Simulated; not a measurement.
**MnS: magnetic order and moments**

This session on MnS sets out to see how the held total moment moves the results.

Computed with an electronic-structure code (DFT PBE, scalar-relativistic, plane waves, PAW, unless a step's input says otherwise).

1 further run of the same task is left out (it didn't finish).

### Step 1. The structure to begin with

It takes space group P6_3/mmc (No. 194, hexagonal). Conventional cell: a = 3.608 Å, b = 3.608 Å, c = 5.754 Å, α = 90.00°, β = 90.00°, γ = 120.00°. Around Mn (site symmetry -3m) lie 6 S at 2.53 Å and 2 Mn at 2.88 Å. S (site symmetry -6m2) is surrounded by 6 Mn at 2.53 Å.

As a file:

```
CELL_PARAMETERS angstrom
3.60793 0.00000 0.00000
-1.80396 3.12456 0.00000
0.00000 0.00000 5.75372
ATOMIC_POSITIONS crystal
Mn 0.00000 0.00000 0.00000
Mn 0.00000 0.00000 0.50000
S 0.33333 0.66667 0.25000
S 0.66667 0.33333 0.75000
```

It is the result of an earlier relaxation at this level (volume 16.22 Å³/atom; gap on the mesh: none (metal), site moments up to 3.8 μB).


### Step 2. Held total moment: 0 μB

input.yaml reads:

```yaml
crystal:
  lattice:
    - [3.6079257598, 0.0, 0.0]
    - [-1.8039628799, 3.1245553629, 0.0]
    - [0.0, 0.0, 5.7537222506]
  atoms:
    - { symbol: Mn, position: [0.0, 0.0, 0.0] }
    - { symbol: Mn, position: [0.0, 0.0, 0.5] }
    - { symbol: S, position: [0.3333333333, 0.6666666667, 0.25] }
    - { symbol: S, position: [0.6666666667, 0.3333333333, 0.75] }
basis:
  ecutwfc: 420
kpoints:
  mp_grid: { grid: [12, 12, 8] }
hamiltonian:
  xc: pbe
scf:
  occupations: { method: gaussian, width: 0.1 }
  lower_state_search: "off"
output:
  forces: true
  stress: true
  eigenvalues: true
magnetization:
  spin_polarized: true
  initial_magnetization: 0.0
  spin_locking: { lock_magnetization: hard }
```

The run is started by

```
> dft run input.yaml --threads 1 --pin off --max-ram 2560MiB --backend cpu --events-out ev --progress --plain --runs-dir out
```

What it wrote, shortened:

```text
Warning: output.stress: scf.convergence.dr2_threshold = 1e-7 eV (the SCF's general default) is looser than the 4e-10 eV advised for a printed stress (1e-10 eV for each atom of the cell: 4). What an SCF threshold leaves in a stress goes as its square root, and in the free energy as the [...]
Warning: RAYON_NUM_THREADS=1 ignored (pool sized by the plan → 1); use --threads N
[...]
Pseudopotentials: kind: paw
Pseudopotential: Mn, paw, valence charge 15, recommended cutoff 420 eV (normal), Mn.paw
Pseudopotential: S, paw, valence charge 6, recommended cutoff 420 eV (normal), S.paw
Functional definition: PBE
[...]
Crystal: 4 atoms, lattice volume = 64.863 Å³
Basis set: ecut = 420 eV, 1243 PW (Γ), exchange–correlation on 50×50×80 points (8 copies of the dense FFT grid, shifted against one another)
Bands: 26, of which v1, the nominal top of the filled ones, is band 21 counted from 1 (20 counted from 0)
Symmetry: 24 space group operations
Space group: P63/mmc (ITA 194), of the structure as read, at distance tolerance 4.0e-5 Å
k-points: 95 of 1152
[...]
SCF iter   1: F=—  HF=-9606.841065 eV  |F-HF|=—  |Δ(HF+E_count)|=         —  Δρ=1.37e-1 (↑1.37e-1 ↓1.37e-1)  dr2=5.84e1  dr2_m=0.00e0  M=0.000 μB ∫|m|=0.000 μB  β_m=0.30  ethr=3.10e-3  ⟨swp⟩=4.1  Hψ=8725  notcnv=0
[...]
spin=Collinear: Kerker preconditioning applied to the charge; magnetization (m = ρ↑ − ρ↓) channel mixes plain (no charge-response kernel on spin).
[...]
SCF iter  11: F=-9601.338926 eV  HF=-9601.338926 eV  |F-HF|=2.41e-8  |Δ(HF+E_count)|=   7.62e-9  Δρ=3.46e-6 (↑3.46e-6 ↓3.46e-6)  dr2=2.77e-8  dr2_m=0.00e0  M=0.000 μB ∫|m|=0.000 μB  ethr=2.38e-10  ⟨swp⟩=4.6  Hψ=9921  notcnv=0
[...]
SCF converged after 11 iterations
Stability checked in part: among states of this total moment the steps that led to this state did not find it unstable. No probe was made; neither looks for a lower state of another moment (fixed_total_moment; see scf.lower_state_search)
Magnetization: 0.0000 μB (21.0000 up, 21.0000 down)
Absolute magnetization: 0.0000 μB (∫|ρ↑−ρ↓|)
Spin contamination: 0.0000 ħ² per cell (⟨S²⟩ above its minimum at these occupations)
Per-site moments (μB) at R_I (Å): [(0.0, 1.04421384851435), (0.0, 1.04421384851435), (0.0, 1.04421384851435), (0.0, 1.04421384851435)]
Free energy (F): -9601.338926 eV
[...]
E sigma→0 (E₀):  -9601.311046 eV
Entropy (-TS):   -0.055760 eV (-13.940 meV/atom)
Fermi energy:    10.918621 (↑ 10.918621, ↓ 10.918621) eV
[...]
--- Forces (eV/Å), atoms counted from 1 ---
  atom   1  Mn     0.00000000     0.00000000     0.00000000
  atom   2  Mn     0.00000000    -0.00000000     0.00000000
  atom   3  S      0.00000000     0.00000000     0.00000000
  atom   4  S      0.00000000    -0.00000000     0.00000000
[...]
--- Stress (GPa, compression-positive) ---
      -23.118646       0.000000       0.000000
       -0.000000     -23.118646       0.000000
        0.000000       0.000000     -28.414789
  P = ⅓ Tr σ = -24.8840 GPa (-248.840 kbar)
--- Band table (eV; the first three rows and the last of 190) ---
  k-point 0 ↑: bands = ["-68.1180", "-68.1100", "-37.0781", "-36.9859", "-36.8237", "-36.8237", "-36.8146", "-36.8146", "-3.8563", "-2.3389", "4.1918", "6.8743", "6.8743", "8.9379", "9.1499", "9.1499", "9.4019", "9.8265", "9.8265", "10.0497", "10.0497", "10.9375", "10.9375", "11.8598", [...]
[...]
```

Run time: 9.2 s. Hardware: 1 thread of Arm Neoverse V2, shared host; peak memory 0.46 GiB.

Read-out: -2400.3278 eV/atom at zero smearing, pressure -24.88 GPa and no gap on the mesh. The log warns that no starting moments were given.

### Step 3. Held total moment: 1.25 μB

input.yaml, as its differences from that of step 2:

```diff
@@ -25,3 +25,3 @@
   spin_polarized: true
-  initial_magnetization: 0.0
+  initial_magnetization: 1.25
   spin_locking: { lock_magnetization: hard }
```

The run is started by

```
> dft run input.yaml --threads 1 --pin off --max-ram 2560MiB --backend cpu --events-out ev --progress --plain --runs-dir out
```

What it wrote, shortened:

```text
[...]
SCF converged after 17 iterations
Stability checked in part: among states of this total moment the steps that led to this state did not find it unstable. No probe was made; neither looks for a lower state of another moment (fixed_total_moment; see scf.lower_state_search)
Magnetization: 1.2500 μB (21.6250 up, 20.3750 down)
Absolute magnetization: 1.9487 μB (∫|ρ↑−ρ↓|, with the PAW one-centre terms)
Spin contamination: 0.8195 ħ² per cell (⟨S²⟩ above its minimum at these occupations)
Per-site moments (μB) at R_I (Å): [(0.6066329741514908, 1.04421384851435), (0.6066329741514905, 1.04421384851435), (0.0022881186553020197, 1.04421384851435), (0.002288118655301908, 1.04421384851435)]
Free energy (F): -9601.548128 eV
[...]
E sigma→0 (E₀):  -9601.529615 eV
Entropy (-TS):   -0.037027 eV (-9.257 meV/atom)
Fermi energy:    11.000958 (↑ 10.760378, ↓ 11.241538) eV
[...]
--- Forces (eV/Å), atoms counted from 1 ---
  atom   1  Mn     0.00000000     0.00000000     0.00000000
  atom   2  Mn     0.00000000     0.00000000     0.00000000
  atom   3  S     -0.00000000     0.00000000     0.00000000
  atom   4  S      0.00000000    -0.00000000     0.00000000
[...]
--- Stress (GPa, compression-positive) ---
      -21.237377       0.000000       0.000000
        0.000000     -21.237377       0.000000
        0.000000       0.000000     -24.345040
  P = ⅓ Tr σ = -22.2733 GPa (-222.733 kbar)
--- Band table (eV; the first three rows and the last of 190) ---
  k-point 0 ↑: bands = ["-68.4053", "-68.3974", "-37.2437", "-37.2437", "-37.2350", "-37.2350", "-37.0887", "-36.9963", "-3.8241", "-2.2904", "4.1591", "6.8898", "6.8898", "8.6049", "9.1913", "9.1913", "9.4474", "9.5223", "9.5223", "9.6663", "9.6663", "10.9282", "10.9282", "11.4393", [...]
[...]
```

Run time: 29 s. Hardware: 1 thread of Arm Neoverse V2, shared host; peak memory 0.48 GiB.

This run gives -2400.3824 eV/atom at zero smearing, pressure -22.27 GPa and no gap on the mesh. Site moments in spheres: Mn +0.61 (×2) μB; cell moment 1.25 μB.

### Step 4. Held total moment: 2.5 μB

input.yaml, as its differences from that of step 3:

```diff
@@ -25,3 +25,3 @@
   spin_polarized: true
-  initial_magnetization: 1.25
+  initial_magnetization: 2.5
   spin_locking: { lock_magnetization: hard }
```

The run is started by

```
> dft run input.yaml --threads 1 --pin off --max-ram 2560MiB --backend cpu --events-out ev --progress --plain --runs-dir out
```

What it wrote, shortened:

```text
[...]
SCF converged after 14 iterations
Stability checked in part: among states of this total moment the steps that led to this state did not find it unstable. No probe was made; neither looks for a lower state of another moment (fixed_total_moment; see scf.lower_state_search)
Magnetization: 2.5000 μB (22.2500 up, 19.7500 down)
Absolute magnetization: 2.8338 μB (∫|ρ↑−ρ↓|, with the PAW one-centre terms)
Spin contamination: 0.3074 ħ² per cell (⟨S²⟩ above its minimum at these occupations)
Per-site moments (μB) at R_I (Å): [(1.2598224023812117, 1.04421384851435), (1.2598224023812101, 1.04421384851435), (-0.04354240281521641, 1.04421384851435), (-0.04354240281521624, 1.04421384851435)]
Free energy (F): -9601.880619 eV
[...]
E sigma→0 (E₀):  -9601.863793 eV
Entropy (-TS):   -0.033652 eV (-8.413 meV/atom)
Fermi energy:    11.103779 (↑ 10.793401, ↓ 11.414157) eV
[...]
--- Forces (eV/Å), atoms counted from 1 ---
  atom   1  Mn     0.00000000    -0.00000000     0.00000000
  atom   2  Mn     0.00000000     0.00000000     0.00000000
  atom   3  S     -0.00000000     0.00000000     0.00000000
  atom   4  S      0.00000000     0.00000000     0.00000000
[...]
--- Stress (GPa, compression-positive) ---
      -23.042763      -0.000000       0.000000
        0.000000     -23.042763       0.000000
        0.000000       0.000000     -20.578348
  P = ⅓ Tr σ = -22.2213 GPa (-222.213 kbar)
--- Band table (eV; the first three rows and the last of 190) ---
  k-point 0 ↑: bands = ["-68.7154", "-68.7076", "-37.5642", "-37.5642", "-37.5557", "-37.5557", "-37.3620", "-37.2710", "-3.8067", "-2.2609", "4.1329", "6.7838", "6.7838", "8.4361", "9.2151", "9.2151", "9.3339", "9.3339", "9.4045", "9.4045", "9.4673", "10.6374", "10.6374", "11.2205", [...]
[...]
```

It took 23 s on 1 thread of Arm Neoverse V2, shared host; peak memory 0.49 GiB.

Result: -2400.4659 eV/atom at zero smearing, pressure -22.22 GPa and no gap on the mesh. Site moments in spheres: Mn +1.26 (×2) μB; cell moment 2.50 μB.

### Step 5. Held total moment: 3.75 μB

input.yaml, as its differences from that of step 4:

```diff
@@ -25,3 +25,3 @@
   spin_polarized: true
-  initial_magnetization: 2.5
+  initial_magnetization: 3.75
   spin_locking: { lock_magnetization: hard }
```

The run is started by

```
> dft run input.yaml --threads 1 --pin off --max-ram 2560MiB --backend cpu --events-out ev --progress --plain --runs-dir out
```

What it wrote, shortened:

```text
[...]
SCF converged after 12 iterations
Stability checked in part: among states of this total moment the steps that led to this state did not find it unstable. No probe was made; neither looks for a lower state of another moment (fixed_total_moment; see scf.lower_state_search)
Magnetization: 3.7500 μB (22.8750 up, 19.1250 down)
Absolute magnetization: 4.2138 μB (∫|ρ↑−ρ↓|, with the PAW one-centre terms)
Spin contamination: 0.1170 ħ² per cell (⟨S²⟩ above its minimum at these occupations)
Per-site moments (μB) at R_I (Å): [(1.8911413909454138, 1.04421384851435), (1.8911413909454142, 1.04421384851435), (-0.07525416967550072, 1.04421384851435), (-0.0752541696755008, 1.04421384851435)]
Free energy (F): -9602.296332 eV
[...]
E sigma→0 (E₀):  -9602.280943 eV
Entropy (-TS):   -0.030778 eV (-7.695 meV/atom)
Fermi energy:    11.195261 (↑ 10.842690, ↓ 11.547832) eV
[...]
--- Forces (eV/Å), atoms counted from 1 ---
  atom   1  Mn    -0.00000000    -0.00000000    -0.00000000
  atom   2  Mn     0.00000000    -0.00000000     0.00000000
  atom   3  S     -0.00000000    -0.00000000     0.00000000
  atom   4  S      0.00000000     0.00000000     0.00000000
[...]
--- Stress (GPa, compression-positive) ---
      -21.827612       0.000000       0.000000
       -0.000000     -21.827612       0.000000
        0.000000       0.000000     -17.725140
  P = ⅓ Tr σ = -20.4601 GPa (-204.601 kbar)
--- Band table (eV; the first three rows and the last of 190) ---
  k-point 0 ↑: bands = ["-69.0047", "-68.9970", "-37.8376", "-37.8376", "-37.8291", "-37.8291", "-37.6713", "-37.5816", "-3.7818", "-2.2231", "4.1187", "6.6876", "6.6876", "8.2956", "9.1154", "9.1154", "9.1927", "9.1927", "9.2467", "9.2467", "9.5010", "10.3053", "10.3053", "11.0465", [...]
[...]
```

Wall time 20 s (1 thread of Arm Neoverse V2, shared host); peak memory 0.49 GiB.

This run gives -2400.5702 eV/atom at zero smearing, pressure -20.46 GPa and no gap on the mesh. Site moments in spheres: Mn +1.89 (×2), S -0.08 (×2) μB; cell moment 3.75 μB.

### Step 6. Held total moment: 5 μB

input.yaml, as its differences from that of step 5:

```diff
@@ -25,3 +25,3 @@
   spin_polarized: true
-  initial_magnetization: 3.75
+  initial_magnetization: 5.0
   spin_locking: { lock_magnetization: hard }
```

The run is started by

```
> dft run input.yaml --threads 1 --pin off --max-ram 2560MiB --backend cpu --events-out ev --progress --plain --runs-dir out
```

What it wrote, shortened:

```text
Warning: output.stress: scf.convergence.dr2_threshold = 1e-7 eV (the SCF's general default) is looser than the 4e-10 eV advised for a printed stress (1e-10 eV for each atom of the cell: 4). What an SCF threshold leaves in a stress goes as its square root, and in the free energy as the [...]
Warning: RAYON_NUM_THREADS=1 ignored (pool sized by the plan → 1); use --threads N
[...]
Pseudopotentials: kind: paw
Pseudopotential: Mn, paw, valence charge 15, recommended cutoff 420 eV (normal), Mn.paw
Pseudopotential: S, paw, valence charge 6, recommended cutoff 420 eV (normal), S.paw
Functional definition: PBE
[...]
Crystal: 4 atoms, lattice volume = 64.863 Å³
Basis set: ecut = 420 eV, 1243 PW (Γ), exchange–correlation on 50×50×80 points (8 copies of the dense FFT grid, shifted against one another)
Bands: 29, of which v1, the nominal top of the filled ones, is band 21 counted from 1 (20 counted from 0)
Symmetry: 24 space group operations
Space group: P63/mmc (ITA 194), of the structure as read, at distance tolerance 4.0e-5 Å
[...]
Magnetization: 5.0000 μB (23.5000 up, 18.5000 down)
Absolute magnetization: 5.5181 μB (∫|ρ↑−ρ↓|, with the PAW one-centre terms)
Spin contamination: 0.1296 ħ² per cell (⟨S²⟩ above its minimum at these occupations)
Per-site moments (μB) at R_I (Å): [(2.492751975092992, 1.04421384851435), (2.4927519750929905, 1.04421384851435), (-0.08803850136715816, 1.04421384851435), (-0.08803850136715796, 1.04421384851435)]
Free energy (F): -9602.770191 eV
[...]
E sigma→0 (E₀):  -9602.755622 eV
Entropy (-TS):   -0.029139 eV (-7.285 meV/atom)
Fermi energy:    11.302365 (↑ 10.906799, ↓ 11.697930) eV
[...]
--- Forces (eV/Å), atoms counted from 1 ---
  atom   1  Mn     0.00000000    -0.00000000     0.00000000
  atom   2  Mn     0.00000000     0.00000000    -0.00000000
  atom   3  S      0.00000000    -0.00000000     0.00000000
  atom   4  S     -0.00000000     0.00000000     0.00000000
[...]
--- Stress (GPa, compression-positive) ---
      -17.157403       0.000000       0.000000
        0.000000     -17.157403       0.000000
        0.000000       0.000000     -15.209627
  P = ⅓ Tr σ = -16.5081 GPa (-165.081 kbar)
--- Band table (eV; the first three rows and the last of 190) ---
[...]
```

Run time: 23 s. Hardware: 1 thread of Arm Neoverse V2, shared host; peak memory 0.5 GiB.

This run gives -2400.6889 eV/atom at zero smearing, pressure -16.51 GPa and no gap on the mesh. Site moments in spheres: Mn +2.49 (×2), S -0.09 (×2) μB; cell moment 5.00 μB.

[end of part 1 of 2]
